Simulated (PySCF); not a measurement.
**C₂H₇BN₂: core binding energies at several levels of theory**

Aim: compute the core binding energies of C₂H₇BN₂ (`C=CB(N)N`) at several levels, and see how far they spread and what each costs.

Programs: PySCF 2.14.0, with density-fitted response routines of our own. Each step states its level of theory. These are calculated values for one molecule in the gas phase, unless marked as measured. Atoms count from 0, in the outputs and in this text.

**1. Starting geometry**

12 atoms, charge 0, multiplicity 1; geometry from: GFN2-xTB. The atoms were then displaced at random by about 0.01 Å, so the start is not that level's minimum.

Bonds of the start (Å): C0–C1 1.35, C1–B2 1.59, B2–N3 1.37, B2–N4 1.41, C0–H5 1.07, C0–H6 1.06, C1–H7 1.09, N3–H8 1.01, N3–H9 1.04, N4–H10 0.99, N4–H11 0.99.

**2. Relaxing the molecule at PBE0-D3(BJ)/def2-SVP**

Job settings and geometry (Å):

```
{"job": {"xc": "PBE0", "basis": "def2-SVP", "d3": "d3bj", "grid": 1, "shake": 0.01, "kind": "geom"}, "charge": 0, "multiplicity": 1}
C      2.038940     0.120910    -0.073350
C      0.841190     0.606300     0.332160
B     -0.582480    -0.021140     0.029010
N     -1.681510     0.735850     0.323450
N     -0.693970    -1.316390    -0.510020
H      2.952770     0.634290     0.152380
H      2.107400    -0.746850    -0.680630
H      0.876140     1.526390     0.922580
H     -1.685360     1.671180     0.715720
H     -2.651430     0.404540     0.164620
H      0.086760    -1.899130    -0.696350
H     -1.568770    -1.744210    -0.688600
```

Launch:

```
$ OMP_NUM_THREADS=1 python probes_run.py task.json out
```

This one command runs all jobs of the session in turn.

Log:

```text
step   0  E = -214.43382209  max force = 0.063149
step   1  E = -214.43820229  max force = 0.013543
step   2  E = -214.43871946  max force = 0.005895
step   3  E = -214.43925170  max force = 0.002108
step   4  E = -214.43935137  max force = 0.001670
step   5  E = -214.43943509  max force = 0.001190
step   6  E = -214.43948031  max force = 0.000823
step   7  E = -214.43951399  max force = 0.000428
step   8  E = -214.43953653  max force = 0.000533
step   9  E = -214.43954865  max force = 0.000349
optimisation converged
```

It took 59 s on 1 thread of Arm Neoverse N1, shared host; peak memory 0.43 GiB.

Step by step:

| step | energy from step 0 (eV) | largest force component (eV/Å) |
| --- | --- | --- |
| 0 | 0.0000 | 3.2473 |
| 1 | -0.1192 | 0.6964 |
| 2 | -0.1333 | 0.3031 |
| 3 | -0.1477 | 0.1084 |
| 4 | -0.1505 | 0.0859 |
| 5 | -0.1527 | 0.0612 |
| 6 | -0.1540 | 0.0423 |
| 7 | -0.1549 | 0.0220 |
| 8 | -0.1555 | 0.0274 |
| 9 | -0.1558 | 0.0179 |

Distances of close pairs at the start and the end, largest changes first:

| bond | before (Å) | after (Å) | change (Å) |
| --- | --- | --- | --- |
| B2–N3 | 1.367 | 1.417 | +0.051 |
| C0–H6 | 1.061 | 1.097 | +0.035 |
| N3–H9 | 1.037 | 1.010 | -0.027 |
| C0–H5 | 1.072 | 1.096 | +0.023 |
| N4–H11 | 0.990 | 1.010 | +0.020 |
| N4–H10 | 0.992 | 1.009 | +0.017 |
| C0–C1 | 1.354 | 1.338 | -0.016 |
| B2–N4 | 1.407 | 1.417 | +0.009 |

The end geometry stands in the next job.

| at the end point | value |
| --- | --- |
| point group (found at 0.08 Å tolerance) | C1 |
| rotational constants (GHz, main isotopes) | 8.351, 3.741, 2.633 |
| dipole moment (D) | 1.45 |

**3. X-ray photoelectron lines: SCAN, X2C**

Job settings and geometry (Å):

```
{"job": {"kind": "xps"}, "charge": 0, "multiplicity": 1}
C      1.998298     0.165511    -0.080970
C      0.835636     0.546101     0.461828
B     -0.573274    -0.033620     0.054300
N     -1.718812     0.780850     0.237287
N     -0.665250    -1.336951    -0.493020
H      2.961073     0.600450     0.209328
H      2.038695    -0.601673    -0.863772
H      0.876842     1.340787     1.220654
H     -1.650273     1.736067     0.555414
H     -2.658268     0.505243    -0.010911
H      0.122362    -1.967605    -0.495826
H     -1.527429    -1.763093    -0.801002
```

Level: delta-SCF UKS SCAN, pcX-2 on the ionised atom, pcseg-1 elsewhere, spin-free X2C.

Log:

```text
ground state, core basis on atom 0 (C), 136 functions
  cycle   1  E = -214.70325762  |g| = 6.61e-01
  cycle   2  E = -214.60814713  |g| = 8.95e-01
  cycle   3  E = -214.80603332  |g| = 1.16e-01
  cycle   4  E = -214.80939198  |g| = 4.68e-02
  cycle   5  E = -214.80988676  |g| = 1.50e-02
  cycle   6  E = -214.80993731  |g| = 5.17e-03
  cycle   7  E = -214.80994464  |g| = 1.02e-03
  cycle   8  E = -214.80994584  |g| = 6.58e-04
  cycle   9  E = -214.80994680  |g| = 1.47e-04
  E(ground) = -214.82279465 Eh
hole in C 1s of atom 0
  cycle   1  E = -203.57595989  |g| = 1.50e+00
  cycle   2  E = -201.76795533  |g| = 2.12e+00
  cycle   3  E = -203.82856343  |g| = 7.99e-01
  cycle   4  E = -204.10015513  |g| = 3.36e-01
  cycle   5  E = -204.14031243  |g| = 1.68e-01
  cycle   6  E = -204.15185700  |g| = 6.30e-02
  cycle   7  E = -204.15369084  |g| = 2.75e-02
  cycle   8  E = -204.15406599  |g| = 1.06e-02
  cycle   9  E = -204.15413902  |g| = 4.42e-03
  cycle  10  E = -204.15415557  |g| = 1.85e-03
  cycle  11  E = -204.15416131  |g| = 8.95e-04
  cycle  12  E = -204.15416234  |g| = 3.26e-04
  E(ion) = -204.16663812 Eh   <S^2> = 0.7915   hole on atom = 1.000   binding energy = 289.969 eV
ground state, core basis on atom 1 (C), 136 functions
  cycle   1  E = -214.80944675  |g| = 6.27e-02
  cycle   2  E = -214.80853157  |g| = 6.56e-02
  cycle   3  E = -214.80929357  |g| = 3.78e-02
  cycle   4  E = -214.80969437  |g| = 3.99e-03
  cycle   5  E = -214.80969802  |g| = 7.93e-04
  cycle   6  E = -214.80969869  |g| = 3.28e-04
  E(ground) = -214.82260475 Eh
hole in C 1s of atom 1
  cycle   1  E = -203.59226085  |g| = 1.51e+00
  cycle   2  E = -201.61089848  |g| = 2.17e+00
  cycle   3  E = -203.74947859  |g| = 8.74e-01
  cycle   4  E = -204.10664978  |g| = 3.56e-01
  cycle   5  E = -204.14955670  |g| = 1.71e-01
  cycle   6  E = -204.16288418  |g| = 6.11e-02
  cycle   7  E = -204.16480345  |g| = 2.02e-02
  cycle   8  E = -204.16498928  |g| = 1.25e-02
  cycle   9  E = -204.16510724  |g| = 4.65e-03
  cycle  10  E = -204.16516298  |g| = 3.30e-03
  cycle  11  E = -204.16519329  |g| = 2.36e-03
  cycle  12  E = -204.16521356  |g| = 1.28e-03
  cycle  13  E = -204.16522185  |g| = 5.61e-04
  cycle  14  E = -204.16522149  |g| = 1.64e-04
  E(ion) = -204.17713270 Eh   <S^2> = 0.8198   hole on atom = 1.000   binding energy = 289.678 eV
ground state, core basis on atom 2 (B), 136 functions
  cycle   1  E = -214.80439626  |g| = 5.16e-02
  cycle   2  E = -214.80403115  |g| = 4.59e-02
  cycle   3  E = -214.80435411  |g| = 2.98e-02
  cycle   4  E = -214.80458936  |g| = 8.40e-03
  cycle   5  E = -214.80460758  |g| = 1.22e-03
  cycle   6  E = -214.80460791  |g| = 3.80e-04
  E(ground) = -214.81836214 Eh
hole in B 1s of atom 2
  cycle   1  E = -207.22093113  |g| = 1.18e+00
  cycle   2  E = -206.44509828  |g| = 1.60e+00
  cycle   3  E = -207.52651871  |g| = 4.10e-01
  cycle   4  E = -207.58292786  |g| = 2.56e-01
  cycle   5  E = -207.61848898  |g| = 8.45e-02
  cycle   6  E = -207.62226335  |g| = 2.79e-02
  cycle   7  E = -207.62254148  |g| = 1.88e-02
  cycle   8  E = -207.62272121  |g| = 8.02e-03
  cycle   9  E = -207.62277460  |g| = 3.16e-03
  cycle  10  E = -207.62279640  |g| = 2.42e-03
  cycle  11  E = -207.62280770  |g| = 1.62e-03
  cycle  12  E = -207.62281367  |g| = 7.97e-04
  cycle  13  E = -207.62281637  |g| = 5.87e-04
  cycle  14  E = -207.62281971  |g| = 3.91e-04
  E(ion) = -207.63765440 Eh   <S^2> = 0.7864   hole on atom = 1.000   binding energy = 195.397 eV
ground state, core basis on atom 3 (N), 136 functions
  cycle   1  E = -214.82240554  |g| = 7.25e-02
  cycle   2  E = -214.82237409  |g| = 1.76e-02
  cycle   3  E = -214.82227603  |g| = 2.77e-02
  cycle   4  E = -214.82243837  |g| = 1.76e-03
  cycle   5  E = -214.82243915  |g| = 3.63e-04
  E(ground) = -214.83309640 Eh
hole in N 1s of atom 3
  cycle   1  E = -199.26237339  |g| = 1.86e+00
  cycle   2  E = -198.66612578  |g| = 2.01e+00
  cycle   3  E = -199.87071741  |g| = 4.42e-01
  cycle   4  E = -199.88912867  |g| = 3.45e-01
  cycle   5  E = -199.95200142  |g| = 7.61e-02
  cycle   6  E = -199.95473743  |g| = 3.73e-02
  cycle   7  E = -199.95540288  |g| = 9.66e-03
  cycle   8  E = -199.95543824  |g| = 5.61e-03
  cycle   9  E = -199.95545812  |g| = 9.75e-04
  cycle  10  E = -199.95545878  |g| = 5.11e-04
  cycle  11  E = -199.95545942  |g| = 2.44e-04
  E(ion) = -199.96625330 Eh   <S^2> = 0.7642   hole on atom = 1.000   binding energy = 404.547 eV
```

It took 42 s on 1 thread of Arm Neoverse N1, shared host; peak memory 0.45 GiB.

Binding energies by hole, beside the orbital energy of the ground state; the difference holds orbital relaxation and, for a density functional, its self-interaction error:

| hole | stands for | environment | ΔSCF (eV) | −ε (eV) | ⟨S²⟩ |
| --- | --- | --- | --- | --- | --- |
| C1s on C0 | C0 | terminal =CH2 carbon | 289.97 | 273.3 | 0.791 |
| C1s on C1 | C1 | alkene CH | 289.68 | 272.9 | 0.820 |
| B1s on B2 | B2 | boron bonded to C, 2 N | 195.40 | 179.4 | 0.786 |
| N1s on N3 | N3, N4 | nitrogen bonded to B, 2 H | 404.55 | 385.3 | 0.764 |

Each hole run stands for the others of its class of like atoms.

**4. Core-electron binding energies: B3LYP, X2C**

Settings changed since step 3:

```diff
@@ -1,2 +1,2 @@
-{"job": {"kind": "xps"}, "charge": 0, "multiplicity": 1}
+{"job": {"kind": "xps", "xc": "B3LYP"}, "charge": 0, "multiplicity": 1}
 C      1.998298     0.165511    -0.080970
```

Level: delta-SCF UKS B3LYP, pcX-2 on the ionised atom, pcseg-1 elsewhere, spin-free X2C.

Log:

```text
ground state, core basis on atom 0 (C), 136 functions
  cycle   1  E = -214.85653646  |g| = 5.69e-01
  cycle   2  E = -214.81127473  |g| = 7.26e-01
  cycle   3  E = -214.93447621  |g| = 7.02e-02
  cycle   4  E = -214.93543046  |g| = 3.56e-02
  cycle   5  E = -214.93571959  |g| = 1.13e-02
  cycle   6  E = -214.93575084  |g| = 1.97e-03
  cycle   7  E = -214.93575182  |g| = 4.66e-04
  E(ground) = -214.93606760 Eh
hole in C 1s of atom 0
  cycle   1  E = -203.70512003  |g| = 1.51e+00
  cycle   2  E = -202.01847353  |g| = 2.10e+00
  cycle   3  E = -203.98909340  |g| = 7.60e-01
  cycle   4  E = -204.23679085  |g| = 2.82e-01
  cycle   5  E = -204.26720149  |g| = 1.21e-01
  cycle   6  E = -204.27318485  |g| = 3.95e-02
  cycle   7  E = -204.27389400  |g| = 1.31e-02
  cycle   8  E = -204.27397819  |g| = 4.79e-03
  cycle   9  E = -204.27399609  |g| = 2.14e-03
  cycle  10  E = -204.27400202  |g| = 9.98e-04
  cycle  11  E = -204.27400490  |g| = 5.02e-04
  cycle  12  E = -204.27400511  |g| = 1.02e-04
  E(ion) = -204.27428673 Eh   <S^2> = 0.7712   hole on atom = 1.000   binding energy = 290.122 eV
ground state, core basis on atom 1 (C), 136 functions
  cycle   1  E = -214.93531745  |g| = 4.24e-02
  cycle   2  E = -214.93522663  |g| = 2.33e-02
  cycle   3  E = -214.93521409  |g| = 2.41e-02
  cycle   4  E = -214.93536345  |g| = 2.46e-03
  cycle   5  E = -214.93536524  |g| = 1.87e-04
  E(ground) = -214.93569481 Eh
hole in C 1s of atom 1
  cycle   1  E = -203.72243082  |g| = 1.51e+00
  cycle   2  E = -202.21264777  |g| = 2.11e+00
  cycle   3  E = -204.03928222  |g| = 6.94e-01
  cycle   4  E = -204.23957896  |g| = 3.24e-01
  cycle   5  E = -204.28056258  |g| = 1.03e-01
  cycle   6  E = -204.28495642  |g| = 3.99e-02
  cycle   7  E = -204.28574190  |g| = 9.76e-03
  cycle   8  E = -204.28581289  |g| = 5.11e-03
  cycle   9  E = -204.28585019  |g| = 2.61e-03
  cycle  10  E = -204.28587481  |g| = 1.33e-03
  cycle  11  E = -204.28587918  |g| = 5.31e-04
  cycle  12  E = -204.28587953  |g| = 9.48e-05
  E(ion) = -204.28616056 Eh   <S^2> = 0.7765   hole on atom = 1.000   binding energy = 289.789 eV
ground state, core basis on atom 2 (B), 136 functions
  cycle   1  E = -214.93246808  |g| = 3.31e-02
  cycle   2  E = -214.93248007  |g| = 1.16e-02
  cycle   3  E = -214.93247606  |g| = 1.19e-02
  cycle   4  E = -214.93250922  |g| = 3.02e-03
  cycle   5  E = -214.93251225  |g| = 2.68e-04
  E(ground) = -214.93260660 Eh
hole in B 1s of atom 2
  cycle   1  E = -207.33315809  |g| = 1.18e+00
  cycle   2  E = -206.81472640  |g| = 1.45e+00
  cycle   3  E = -207.67676551  |g| = 3.50e-01
  cycle   4  E = -207.72341402  |g| = 1.79e-01
  cycle   5  E = -207.73898856  |g| = 4.84e-02
  cycle   6  E = -207.74001696  |g| = 1.80e-02
  cycle   7  E = -207.74016850  |g| = 5.62e-03
  cycle   8  E = -207.74018355  |g| = 1.95e-03
  cycle   9  E = -207.74018681  |g| = 8.40e-04
  cycle  10  E = -207.74018739  |g| = 5.62e-04
  cycle  11  E = -207.74018802  |g| = 1.21e-04
  E(ion) = -207.74025072 Eh   <S^2> = 0.7604   hole on atom = 1.000   binding energy = 195.714 eV
ground state, core basis on atom 3 (N), 136 functions
  cycle   1  E = -214.94693455  |g| = 5.30e-02
  cycle   2  E = -214.94689444  |g| = 2.05e-02
  cycle   3  E = -214.94685705  |g| = 2.43e-02
  cycle   4  E = -214.94699042  |g| = 3.11e-03
  cycle   5  E = -214.94699301  |g| = 5.85e-04
  cycle   6  E = -214.94699263  |g| = 9.84e-05
  E(ground) = -214.94722892 Eh
hole in N 1s of atom 3
  cycle   1  E = -199.39552611  |g| = 1.87e+00
  cycle   2  E = -199.00890910  |g| = 1.92e+00
  cycle   3  E = -200.04399293  |g| = 3.16e-01
  cycle   4  E = -200.05948315  |g| = 2.15e-01
  cycle   5  E = -200.08175060  |g| = 3.19e-02
  cycle   6  E = -200.08215478  |g| = 1.45e-02
  cycle   7  E = -200.08225834  |g| = 3.23e-03
  cycle   8  E = -200.08226222  |g| = 1.68e-03
  cycle   9  E = -200.08226447  |g| = 3.25e-04
  E(ion) = -200.08249094 Eh   <S^2> = 0.7579   hole on atom = 1.000   binding energy = 404.490 eV
```

Run time: 43 s. Hardware: 1 thread of Arm Neoverse N1, shared host; peak memory 0.51 GiB.

The holes in one table. −ε is the ground-state orbital energy:

| hole | stands for | environment | ΔSCF (eV) | −ε (eV) | ⟨S²⟩ |
| --- | --- | --- | --- | --- | --- |
| C1s on C0 | C0 | terminal =CH2 carbon | 290.12 | 276.7 | 0.771 |
| C1s on C1 | C1 | alkene CH | 289.79 | 276.2 | 0.776 |
| B1s on B2 | B2 | boron bonded to C, 2 N | 195.71 | 183.1 | 0.760 |
| N1s on N3 | N3, N4 | nitrogen bonded to B, 2 H | 404.49 | 389.0 | 0.758 |

Each hole run stands for the others of its class of like atoms.

**5. X-ray photoelectron lines: PBE0, X2C**

Settings changed since step 4:

```diff
@@ -1,2 +1,2 @@
-{"job": {"kind": "xps", "xc": "B3LYP"}, "charge": 0, "multiplicity": 1}
+{"job": {"kind": "xps", "xc": "PBE0"}, "charge": 0, "multiplicity": 1}
 C      1.998298     0.165511    -0.080970
```

Level: delta-SCF UKS PBE0, pcX-2 on the ionised atom, pcseg-1 elsewhere, spin-free X2C.

Log:

```text
ground state, core basis on atom 0 (C), 136 functions
  cycle   1  E = -214.59783731  |g| = 5.03e-01
  cycle   2  E = -214.58153270  |g| = 5.78e-01
  cycle   3  E = -214.65957289  |g| = 6.07e-02
  cycle   4  E = -214.66026763  |g| = 3.18e-02
  cycle   5  E = -214.66050506  |g| = 8.78e-03
  cycle   6  E = -214.66052342  |g| = 1.55e-03
  cycle   7  E = -214.66052396  |g| = 3.90e-04
  E(ground) = -214.66086485 Eh
hole in C 1s of atom 0
  cycle   1  E = -203.45004799  |g| = 1.51e+00
  cycle   2  E = -201.97159830  |g| = 1.99e+00
  cycle   3  E = -203.75760134  |g| = 7.28e-01
  cycle   4  E = -203.98940709  |g| = 2.47e-01
  cycle   5  E = -204.01308777  |g| = 1.10e-01
  cycle   6  E = -204.01811261  |g| = 3.25e-02
  cycle   7  E = -204.01860698  |g| = 1.10e-02
  cycle   8  E = -204.01867959  |g| = 4.54e-03
  cycle   9  E = -204.01870709  |g| = 2.48e-03
  cycle  10  E = -204.01872009  |g| = 1.26e-03
  cycle  11  E = -204.01872460  |g| = 6.96e-04
  cycle  12  E = -204.01872527  |g| = 1.14e-04
  E(ion) = -204.01904251 Eh   <S^2> = 0.7813   hole on atom = 1.000   binding energy = 289.579 eV
ground state, core basis on atom 1 (C), 136 functions
  cycle   1  E = -214.66040264  |g| = 5.87e-02
  cycle   2  E = -214.66029902  |g| = 2.48e-02
  cycle   3  E = -214.66021831  |g| = 3.03e-02
  cycle   4  E = -214.66045822  |g| = 7.83e-04
  cycle   5  E = -214.66045787  |g| = 1.39e-04
  E(ground) = -214.66079932 Eh
hole in C 1s of atom 1
  cycle   1  E = -203.46657035  |g| = 1.51e+00
  cycle   2  E = -202.93790586  |g| = 1.71e+00
  cycle   3  E = -203.97095602  |g| = 3.63e-01
  cycle   4  E = -204.01612172  |g| = 1.70e-01
  cycle   5  E = -204.02939320  |g| = 2.59e-02
  cycle   6  E = -204.02984265  |g| = 7.73e-03
  cycle   7  E = -204.02994574  |g| = 6.35e-03
  cycle   8  E = -204.03003664  |g| = 3.60e-03
  cycle   9  E = -204.03009166  |g| = 1.60e-03
  cycle  10  E = -204.03009832  |g| = 6.24e-04
  cycle  11  E = -204.03009880  |g| = 2.08e-04
  E(ion) = -204.03040339 Eh   <S^2> = 0.7907   hole on atom = 1.000   binding energy = 289.268 eV
ground state, core basis on atom 2 (B), 136 functions
  cycle   1  E = -214.65673290  |g| = 4.63e-02
  cycle   2  E = -214.65673933  |g| = 1.50e-02
  cycle   3  E = -214.65673756  |g| = 1.49e-02
  cycle   4  E = -214.65679081  |g| = 3.50e-03
  cycle   5  E = -214.65679421  |g| = 1.63e-04
  E(ground) = -214.65689788 Eh
hole in B 1s of atom 2
  cycle   1  E = -207.08414295  |g| = 1.19e+00
  cycle   2  E = -206.69163771  |g| = 1.35e+00
  cycle   3  E = -207.43177815  |g| = 3.36e-01
  cycle   4  E = -207.47703492  |g| = 1.55e-01
  cycle   5  E = -207.48846873  |g| = 3.88e-02
  cycle   6  E = -207.48913370  |g| = 1.46e-02
  cycle   7  E = -207.48923966  |g| = 4.40e-03
  cycle   8  E = -207.48925142  |g| = 1.98e-03
  cycle   9  E = -207.48925607  |g| = 9.35e-04
  cycle  10  E = -207.48925780  |g| = 6.19e-04
  cycle  11  E = -207.48925800  |g| = 1.60e-04
  E(ion) = -207.48933756 Eh   <S^2> = 0.7663   hole on atom = 1.000   binding energy = 195.039 eV
ground state, core basis on atom 3 (N), 136 functions
  cycle   1  E = -214.67177600  |g| = 7.23e-02
  cycle   2  E = -214.67175735  |g| = 1.67e-02
  cycle   3  E = -214.67170434  |g| = 2.27e-02
  cycle   4  E = -214.67181837  |g| = 1.79e-03
  cycle   5  E = -214.67181838  |g| = 3.69e-04
  E(ground) = -214.67208133 Eh
hole in N 1s of atom 3
  cycle   1  E = -199.13659093  |g| = 1.87e+00
  cycle   2  E = -198.88164936  |g| = 1.80e+00
  cycle   3  E = -199.79341841  |g| = 2.89e-01
  cycle   4  E = -199.80963859  |g| = 1.77e-01
  cycle   5  E = -199.82469602  |g| = 2.61e-02
  cycle   6  E = -199.82497079  |g| = 1.15e-02
  cycle   7  E = -199.82503676  |g| = 2.71e-03
  cycle   8  E = -199.82504023  |g| = 1.55e-03
  cycle   9  E = -199.82504221  |g| = 3.39e-04
  E(ion) = -199.82529706 Eh   <S^2> = 0.7597   hole on atom = 1.000   binding energy = 404.002 eV
```

Run time: 42 s. Hardware: 1 thread of Arm Neoverse N1, shared host; peak memory 0.51 GiB.

The holes in one table. −ε is the ground-state orbital energy:

| hole | stands for | environment | ΔSCF (eV) | −ε (eV) | ⟨S²⟩ |
| --- | --- | --- | --- | --- | --- |
| C1s on C0 | C0 | terminal =CH2 carbon | 289.58 | 278.1 | 0.781 |
| C1s on C1 | C1 | alkene CH | 289.27 | 277.6 | 0.791 |
| B1s on B2 | B2 | boron bonded to C, 2 N | 195.04 | 184.0 | 0.766 |
| N1s on N3 | N3, N4 | nitrogen bonded to B, 2 H | 404.00 | 390.9 | 0.760 |

Each hole run stands for the others of its class of like atoms.

(Continued in part 2 of 3.)
